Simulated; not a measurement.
# CH6ClNSi2: molecular dynamics, part 2 of 2

The plan is to follow the molecule's vibrations and see whether its bonds hold. The start is relaxed first. Runs: 150 steps of 1 fs under a Langevin thermostat at 2000 K; 150 steps of 0.25 fs under a Langevin thermostat at 1500 K. SMILES of the start: [SiH3]C1N[SiH]1Cl.

UKS B3LYP-D4/STO-3G.

### 6 Snapshots as a file

Positions (Å) and forces (eV/Å):

```xyz
11
time_fs=19.0 T=1247 dE=0.6218
Si   -1.074    0.989   -1.069    0.483    0.271    1.241
C     0.389    0.161   -0.103    1.609   -0.202   -1.675
N     0.321   -1.486   -0.327   -0.091    0.593    0.782
Si    0.365   -0.858    1.356   -2.279   -1.205    0.736
Cl    2.031   -0.886    2.576    0.736    0.007    0.409
H    -0.570    1.503   -2.335   -0.260   -0.379    0.074
H    -2.157   -0.031   -1.176    0.823    0.841   -0.085
H    -1.565    2.192   -0.325    0.288   -1.045   -0.464
H     1.483    0.514   -0.131   -1.705    0.236   -1.043
H     1.255   -1.947   -0.622   -0.023    0.997    0.082
H    -0.847   -1.029    2.154    0.419   -0.113   -0.058
11
time_fs=38.0 T=1310 dE=1.1521
Si   -1.183    0.889   -0.934   -1.236    0.983   -2.295
C     0.217    0.078   -0.249    3.606   -2.962    2.477
N     0.356   -1.532   -0.339   -0.425    1.246   -0.328
Si    0.264   -1.027    1.384    0.395   -0.108   -1.043
Cl    2.158   -0.994    2.455   -1.056    0.020   -0.448
H    -0.676    1.796   -1.974   -0.457    0.177    0.809
H    -1.913   -0.074   -1.661   -0.944   -0.555   -0.238
H    -1.879    1.391    0.179   -0.956    0.957    0.382
H     1.147    0.642   -0.578   -0.467   -0.935    1.153
H     1.307   -1.686   -0.792    0.133   -0.248    0.520
H    -0.801   -1.857    2.175    1.407    1.424   -0.988
11
time_fs=56.0 T=1083 dE=1.1564
Si   -1.372    0.816   -0.857   -1.561   -0.455    1.513
C     0.239   -0.070   -0.062   -2.048    1.637   -0.765
N     0.374   -1.632   -0.346    2.723    0.451   -0.775
Si    0.227   -1.169    1.372    2.543   -0.493    1.886
Cl    2.254   -1.141    2.331   -1.844   -0.002   -0.720
H    -0.979    2.189   -1.076    0.232   -0.167   -0.872
H    -2.091    0.012   -1.915    1.390    0.861    0.465
H    -2.618    1.114    0.018    2.054   -0.885   -0.428
H     1.185    0.546   -0.114   -0.936   -0.503   -0.321
H     1.494   -1.672   -0.484   -2.045   -0.565   -0.040
H    -0.640   -1.875    2.273   -0.508    0.121    0.057
11
time_fs=75.0 T=976 dE=1.2272
Si   -1.495    0.796   -0.786    2.064   -1.559   -1.294
C    -0.048   -0.049    0.097    0.992    1.125   -0.115
N     0.226   -1.548   -0.352    2.338   -0.173    0.067
Si    0.322   -1.247    1.475   -0.851    0.867   -1.403
Cl    2.353   -1.325    2.170   -0.969    0.209    0.078
H    -1.472    2.159   -0.927    0.424    2.421    0.881
H    -1.457    0.558   -2.218   -0.194   -0.991    0.259
H    -2.607    0.426   -0.125   -2.935   -0.828    1.005
H     0.750    0.694   -0.053    0.862   -0.586   -0.237
H     1.340   -1.575   -0.644   -2.404    0.135    0.553
H    -0.828   -1.423    2.359    0.672   -0.620    0.205
11
time_fs=94.0 T=1367 dE=1.4035
Si   -1.655    0.727   -0.666   -0.244    2.110    3.037
C    -0.076    0.080    0.245   -1.415   -0.090   -1.017
N     0.017   -1.384   -0.284    2.055   -0.985   -2.083
Si    0.300   -1.291    1.449    1.048   -0.415    0.128
Cl    2.324   -1.405    2.096    0.177    0.458   -0.237
H    -1.669    2.294   -0.240   -0.425   -2.927   -1.239
H    -1.288    0.481   -2.045   -0.378    0.235   -0.049
H    -2.936   -0.007   -0.221    1.693    1.014   -0.712
H     0.773    0.739   -0.023    0.188   -0.149    0.396
H     0.843   -1.515   -1.067   -1.772    0.188    2.454
H    -0.165   -2.235    2.480   -0.927    0.561   -0.678
11
time_fs=112.0 T=1981 dE=1.2878
Si   -1.799    0.730   -0.467   -0.475    0.159   -1.997
C    -0.249    0.132    0.318    1.363   -2.024   -0.102
N    -0.073   -1.369   -0.229    0.797   -0.205   -3.621
Si    0.288   -1.302    1.395    0.492    1.424    0.088
Cl    2.250   -1.349    2.140    0.128    0.068    0.196
H    -2.497    1.959   -0.248    0.173    0.445    0.760
H    -1.433    0.773   -1.858    0.575    0.630   -0.185
H    -2.765   -0.264   -0.700   -0.893   -0.989    1.018
H     0.633    0.745    0.091    0.084    0.411   -0.079
H     0.531   -1.649   -1.130   -1.156    1.296    2.177
H    -0.590   -2.086    2.098   -1.087   -1.215    1.743
11
time_fs=131.0 T=1613 dE=1.2146
Si   -2.056    0.704   -0.334   -2.379   -1.762    3.526
C    -0.354    0.111    0.290   -1.139   -0.573    1.006
N    -0.072   -1.316   -0.321    2.274   -0.477    0.272
Si    0.160   -1.238    1.516   -2.296   -0.295    0.995
Cl    2.179   -1.358    2.217   -0.650    0.245   -0.265
H    -2.813    1.611    0.597    0.998   -0.747   -0.497
H    -1.872    1.531   -1.439    0.156    0.291   -1.695
H    -3.013   -0.548   -0.348    1.714    2.005   -0.662
H     0.439    0.785    0.038    0.793    1.012   -0.173
H     0.991   -1.131   -0.601   -1.289   -0.901   -0.169
H    -0.816   -1.917    2.639    1.819    1.204   -2.338
11
time_fs=150.0 T=1681 dE=1.6262
Si   -2.277    0.654   -0.005    2.891    3.482   -0.299
C    -0.448    0.169    0.331   -0.408   -2.689   -0.126
N     0.053   -1.339   -0.143   -1.025    1.476   -3.785
Si    0.088   -1.117    1.508    3.112    3.016   -0.942
Cl    1.973   -1.348    2.282    1.332    0.288    0.951
H    -2.585    1.485    1.265   -0.261   -1.133   -1.942
H    -2.014    1.490   -1.264   -0.843   -0.493    1.741
H    -3.186   -0.309   -0.472   -0.733   -1.121    0.369
H     0.309    0.922    0.133    0.110    0.628   -0.227
H     0.886   -1.245   -0.820   -0.550   -0.117    1.095
H    -0.696   -1.877    2.183   -3.624   -3.336    3.165
```

On run 1: Against a set 2000 K the second half averages 1443 K, going from 976 to 1681 K over that half; 143 meV/atom has gone into potential energy, and a thermostat that acts over some 100 fs has not made it up in 150 fs. The bonds all hold.

### 7 Run 2

150 steps of 0.25 fs under a Langevin thermostat at 1500 K, from the relaxed start.

File input.yaml:

```yaml
crystal:
  periodic: [false, false, false]
  atoms:
    - { symbol: Si, position_ang: [-0.9753, 1.011857, -1.07235] }
    - { symbol: C, position_ang: [0.437064, 0.160611, -0.183604] }
    - { symbol: "N", position_ang: [0.402723, -1.433016, -0.245122] }
    - { symbol: Si, position_ang: [0.300724, -0.730326, 1.404519] }
    - { symbol: Cl, position_ang: [1.995065, -0.737847, 2.649576] }
    - { symbol: H, position_ang: [-0.801623, 0.921814, -2.504425] }
    - { symbol: H, position_ang: [-2.225306, 0.393431, -0.697762] }
    - { symbol: H, position_ang: [-1.006838, 2.405588, -0.689518] }
    - { symbol: H, position_ang: [1.42517, 0.595489, -0.397743] }
    - { symbol: H, position_ang: [1.41726, -1.723655, -0.422823] }
    - { symbol: H, position_ang: [-0.903339, -0.920946, 2.179752] }
magnetization:
  spin_polarized: true
basis:
  gaussian: { orbitals: STO-3G }
hamiltonian:
  xc: b3lyp
  dispersion: d4
md:
  timestep: 0.25
  n_steps: 150
  ensemble: nvt_langevin
  temperature: 1500.0
  initial_velocities: maxwell_boltzmann
  seed: 10382
  friction: 0.001
```

Launch:

```bash
dft run input.yaml --threads 1 --pin off --max-ram 2048MiB --backend cpu --events-out ev --progress --plain --runs-dir out
```

The log of the run (excerpt; [...] marks lines left out):

```text
Warning: RAYON_NUM_THREADS=1 ignored (pool sized by the plan → 1); use --threads N
[...]
Functional definition: B3LYP
[...]
573 factors; integrals over basis functions are off by at most 9.9e-6 eV
[...]
mean field -30551.48931684 eV, -1122.7465238506 hartree, gradient 7.1e-6 eV, S^2 0.000000; 0 other end points of the search recorded, 0 dependent functions left out
[...]
reference -30551.48952468 eV, -1122.7465314887 hartree; 32, 32 occupied and 11, 11 virtual orbitals, 573 factors
md step     0: t =     0.00 fs  T =  1363.6 K  F+E_penalty+E_count = -30551.96895104 eV  E_kin = 1.938900 eV  (24 SCF iters)
[...]
md step    18: t =     4.50 fs  T =   761.9 K  F+E_penalty+E_count = -30551.14425428 eV  E_kin = 1.083367 eV  (23 SCF iters, 3 dispersion substeps)
[...]
md step    36: t =     9.00 fs  T =   419.7 K  F+E_penalty+E_count = -30550.63355315 eV  E_kin = 0.596737 eV  (24 SCF iters, 3 dispersion substeps)
[...]
md step    54: t =    13.50 fs  T =   789.5 K  F+E_penalty+E_count = -30551.19390691 eV  E_kin = 1.122608 eV  (24 SCF iters, 3 dispersion substeps)
[...]
md step    72: t =    18.00 fs  T =   898.4 K  F+E_penalty+E_count = -30551.32750759 eV  E_kin = 1.277450 eV  (29 SCF iters, 3 dispersion substeps)
md step    73: t =    18.25 fs  T =   921.1 K  F+E_penalty+E_count = -30551.36085165 eV  E_kin = 1.309721 eV  (29 SCF iters, 3 dispersion substeps)
md step    74: t =    18.50 fs  T =   943.4 K  F+E_penalty+E_count = -30551.39120755 eV  E_kin = 1.341417 eV  (29 SCF iters, 3 dispersion substeps)
```

### 8 The log goes on: dynamics from the start

Output, continued (excerpt; [...] marks lines left out):

```text
md step    75: t =    18.75 fs  T =   957.2 K  F+E_penalty+E_count = -30551.41714639 eV  E_kin = 1.360979 eV  (28 SCF iters, 3 dispersion substeps)
[...]
md step    94: t =    23.50 fs  T =   592.7 K  F+E_penalty+E_count = -30551.03173324 eV  E_kin = 0.842722 eV  (23 SCF iters, 3 dispersion substeps)
[...]
md step   113: t =    28.25 fs  T =   489.2 K  F+E_penalty+E_count = -30550.87333578 eV  E_kin = 0.695533 eV  (22 SCF iters, 3 dispersion substeps)
[...]
md step   132: t =    33.00 fs  T =   538.7 K  F+E_penalty+E_count = -30550.96613532 eV  E_kin = 0.765886 eV  (23 SCF iters, 3 dispersion substeps)
[...]
md step   149: t =    37.25 fs  T =   588.1 K  F+E_penalty+E_count = -30551.05854007 eV  E_kin = 0.836126 eV  (25 SCF iters, 3 dispersion substeps)
[...]
Atom 1 at     0.575313     0.113577    -0.255928 Å, force    -0.200112     0.472824    -0.805580 eV/Å
Atom 2 at     0.218520    -1.345926    -0.223019 Å, force    -1.393386    -0.574979     0.284950 eV/Å
Atom 3 at     0.270054    -0.800292     1.342059 Å, force     0.273123     0.727899     2.359075 eV/Å
Atom 4 at     1.913518    -0.711008     2.791507 Å, force    -0.919944    -0.274364    -0.977094 eV/Å
Atom 5 at    -0.456602     0.738834    -2.572094 Å, force    -0.281167    -0.693497    -1.297188 eV/Å
Atom 6 at    -2.079303     0.822422    -0.832453 Å, force    -0.561339    -0.319849     0.182439 eV/Å
Atom 7 at    -0.496548     2.478876    -1.271777 Å, force    -0.043771     0.469562     0.483091 eV/Å
Atom 8 at     1.622094     0.250191    -0.652769 Å, force    -0.601410     0.509112     0.868414 eV/Å
Atom 9 at     0.703306    -2.045378    -0.744499 Å, force     1.390061    -1.484317    -1.540249 eV/Å
Atom 10 at    -0.977286    -1.137585     2.070959 Å, force     0.754745     0.539768    -0.099071 eV/Å
Dipole moment:    -0.292082    -0.105732    -0.348604 e Å
```

Run time: 11 min. Hardware: 1 thread of Arm Neoverse V1, shared host; peak memory 0.16 GiB.

### 9 Frames and traces

The trajectory, every 6 steps (energies from step 0):

| time (fs) | T (K) | potential energy change (meV/atom) |
| --- | --- | --- |
| 0.0 | 1364 | 0.0 |
| 1.5 | 1096 | 28.6 |
| 3.0 | 784 | 68.0 |
| 4.5 | 762 | 75.0 |
| 6.0 | 791 | 73.2 |
| 7.5 | 590 | 95.2 |
| 9.0 | 420 | 121.4 |
| 10.5 | 491 | 112.6 |
| 12.0 | 729 | 79.7 |
| 13.5 | 790 | 70.5 |
| 15.0 | 719 | 81.5 |
| 16.5 | 776 | 76.5 |
| 18.0 | 898 | 58.3 |
| 19.5 | 960 | 46.6 |
| 21.0 | 760 | 67.4 |
| 22.5 | 534 | 94.4 |
| 24.0 | 684 | 74.7 |
| 25.5 | 815 | 57.4 |
| 27.0 | 628 | 83.0 |
| 28.5 | 490 | 99.4 |
| 30.0 | 583 | 87.6 |
| 31.5 | 626 | 83.0 |
| 33.0 | 539 | 91.2 |
| 34.5 | 407 | 108.2 |
| 36.0 | 417 | 105.6 |
| 37.5 | 612 | 78.3 |

time (fs), T (K) and a bar:
```
      0.0       1364 ##############################
      1.8       1030 ####################
      3.2        767 ###########
      5.0        786 ############
      6.5        743 ###########
      8.2        491 ###
      9.8        410 
     11.5        656 ########
     13.0        815 #############
     14.8        726 ##########
     16.2        757 ###########
     18.0        898 ################
     19.5        960 #################
     21.2        715 ##########
     22.8        530 ####
     24.5        768 ############
     26.0        778 ############
     27.8        520 ####
     29.2        536 ####
     31.0        623 #######
     32.5        580 ######
     34.2        421 #
     35.8        397 
     37.5        612 #######
```

### 10 Snapshots as a file

Positions (Å) and forces (eV/Å):

```xyz
11
time_fs=4.8 T=765 dE=0.8152
Si   -0.919    1.007   -1.091   -3.525   -0.795    1.232
C     0.401    0.183   -0.147    2.022   -0.521   -1.041
N     0.324   -1.433   -0.314    2.191   -0.149    1.935
Si    0.333   -0.738    1.410   -0.312   -0.044   -1.510
Cl    1.967   -0.734    2.665    0.892   -0.092    0.333
H    -0.776    1.017   -2.530    0.022   -0.501    0.026
H    -2.210    0.296   -0.501    1.998    1.279   -1.551
H    -1.021    2.381   -0.736    0.039    0.612    0.288
H     1.418    0.440   -0.504   -0.302    0.555    0.507
H     1.437   -1.613   -0.250   -1.555   -0.315   -1.017
H    -0.782   -0.838    2.228   -1.470   -0.030    0.799
11
time_fs=9.5 T=395 dE=1.3594
Si   -0.881    1.002   -1.106    1.220    3.917   -1.043
C     0.394    0.194   -0.127    2.059   -0.864   -1.310
N     0.267   -1.436   -0.356   -0.305    0.895    2.827
Si    0.357   -0.748    1.408   -4.433   -0.242    0.363
Cl    1.945   -0.728    2.683    1.514   -0.142    0.595
H    -0.771    0.994   -2.555    0.109   -0.570    0.270
H    -1.921    0.414   -0.551   -3.983   -1.792    0.874
H    -1.005    2.434   -0.766    0.227   -0.704   -0.098
H     1.383    0.427   -0.516    0.611    0.524    0.397
H     1.303   -1.601   -0.260    1.484   -1.041   -1.286
H    -0.863   -0.761    2.367    1.497    0.019   -1.589
11
time_fs=14.0 T=770 dE=0.8128
Si   -0.845    1.016   -1.127   -3.713   -0.560    1.293
C     0.421    0.194   -0.130    1.858   -0.805   -1.006
N     0.217   -1.435   -0.361    3.284    0.224    1.856
Si    0.352   -0.762    1.407   -0.589   -0.179   -2.438
Cl    1.934   -0.721    2.703    1.332   -0.167    0.479
H    -0.756    0.859   -2.548    0.309   -0.231   -0.255
H    -2.115    0.342   -0.584    1.349    1.016   -1.095
H    -0.959    2.404   -0.829    0.107    0.573    0.057
H     1.426    0.518   -0.454    0.069   -0.218    0.311
H     1.322   -1.749   -0.492   -2.327    0.439   -0.023
H    -0.742   -0.689    2.248   -1.678   -0.093    0.822
11
time_fs=18.8 T=957 dE=0.5518
Si   -0.829    1.032   -1.146   -2.580   -0.852   -0.019
C     0.477    0.183   -0.157    0.497   -0.653   -0.296
N     0.202   -1.431   -0.330   -0.950    2.191    1.936
Si    0.340   -0.777    1.388   -1.227    0.043   -1.149
Cl    1.931   -0.714    2.724    0.641   -0.177    0.147
H    -0.700    0.681   -2.572    0.253    0.489    0.627
H    -2.165    0.405   -0.752    1.541    0.944   -0.326
H    -0.884    2.462   -0.890    0.096   -0.158   -0.236
H     1.497    0.592   -0.339   -0.179   -0.713   -0.252
H     1.035   -1.859   -0.768    1.789   -0.711   -0.179
H    -0.861   -0.658    2.204    0.119   -0.402   -0.253
11
time_fs=23.5 T=593 dE=0.9372
Si   -0.826    1.043   -1.164    3.820    1.107   -0.644
C     0.537    0.163   -0.186   -1.738   -0.384    0.355
N     0.193   -1.403   -0.282    1.767   -0.247   -1.670
Si    0.322   -0.793    1.365   -1.469    0.442    0.784
Cl    1.932   -0.709    2.745   -0.091   -0.238   -0.242
H    -0.588    0.585   -2.506    0.206    0.531   -0.398
H    -2.056    0.579   -0.955   -3.330   -1.188    1.261
H    -0.789    2.493   -0.992    0.008   -0.366   -0.231
H     1.554    0.554   -0.295    0.374   -0.376   -0.643
H     0.886   -1.985   -0.955   -0.961    1.134    2.141
H    -0.986   -0.716    2.139    1.414   -0.416   -0.714
11
time_fs=28.0 T=499 dE=1.0851
Si   -0.804    1.054   -1.184   -1.419   -1.524    0.115
C     0.567    0.138   -0.202   -0.997    0.347   -0.076
N     0.204   -1.372   -0.253   -1.002    1.802    1.302
Si    0.294   -0.802    1.347    2.580    0.519   -0.251
Cl    1.931   -0.708    2.763   -0.721   -0.320   -0.650
H    -0.455    0.614   -2.504   -0.233    0.173   -0.482
H    -2.323    0.606   -0.959    2.942    0.772    0.021
H    -0.682    2.473   -1.139   -0.052    0.584    0.165
H     1.639    0.442   -0.377   -0.860   -0.310   -0.223
H     0.696   -1.977   -0.868    1.880   -1.874   -1.528
H    -0.913   -0.851    1.969   -2.118   -0.171    1.607
11
time_fs=32.8 T=564 dE=0.9776
Si   -0.785    1.058   -1.209    2.982    1.040   -1.719
C     0.582    0.117   -0.225   -2.004    1.006   -0.500
N     0.212   -1.335   -0.225    0.734   -3.923   -2.918
Si    0.281   -0.804    1.333   -0.615    0.557    3.572
Cl    1.924   -0.710    2.779   -0.935   -0.307   -0.868
H    -0.380    0.683   -2.586   -0.790    0.002    0.655
H    -2.141    0.735   -0.940   -0.494   -0.296    0.384
H    -0.560    2.521   -1.262   -0.365   -0.764    0.522
H     1.612    0.292   -0.524    0.642    0.655   -0.004
H     0.701   -2.087   -0.851   -0.632    1.578    1.099
H    -1.052   -1.036    2.018    1.477    0.450   -0.224
11
time_fs=37.5 T=612 dE=0.8615
Si   -0.745    1.071   -1.244    1.583    0.628    0.541
C     0.575    0.114   -0.256   -0.200    0.473   -0.806
N     0.218   -1.346   -0.223   -1.393   -0.575    0.285
Si    0.270   -0.800    1.342    0.273    0.728    2.359
Cl    1.913   -0.711    2.792   -0.920   -0.274   -0.977
H    -0.457    0.739   -2.572   -0.281   -0.694   -1.297
H    -2.079    0.822   -0.833   -0.561   -0.320    0.182
H    -0.496    2.479   -1.272   -0.044    0.470    0.483
H     1.622    0.250   -0.653   -0.601    0.509    0.868
H     0.703   -2.045   -0.745    1.390   -1.484   -1.540
H    -0.977   -1.138    2.071    0.755    0.540   -0.099
```

On run 2: Against a set 1500 K the second half averages 622 K, going from 957 to 612 K over that half; 83 meV/atom has gone into potential energy, and a thermostat that acts over some 1000 fs has not made it up in 38 fs. No bond forms or breaks.

### 11 Outcome

This closing draws on all 2 parts.

```
                               quantity                                     value
                relaxation of the start                   9 moves, 1.648 eV lower
                          run 1: length                         150 steps of 1 fs
run 1: temperature, first and last step                           1818 and 1681 K
        run 1: temperature, second half           mean 1443 K, from 953 to 2027 K
   run 1: potential energy, second half  +143 meV/atom from this run's first step
          run 1: bonds formed or broken                                         0
                          run 2: length                      150 steps of 0.25 fs
run 2: temperature, first and last step                            1364 and 612 K
        run 2: temperature, second half             mean 622 K, from 375 to 971 K
   run 2: potential energy, second half   +83 meV/atom from this run's first step
          run 2: bonds formed or broken                                         0
```

In words: Mean temperatures of the second halves: 1443 K, 622 K. No bond formed or broke in any run. Averages from a run of 38 fs with 11 atoms are rough. The nuclei move classically, without zero-point motion, which matters most for hydrogen. In so small a basis the energies are only a sketch.
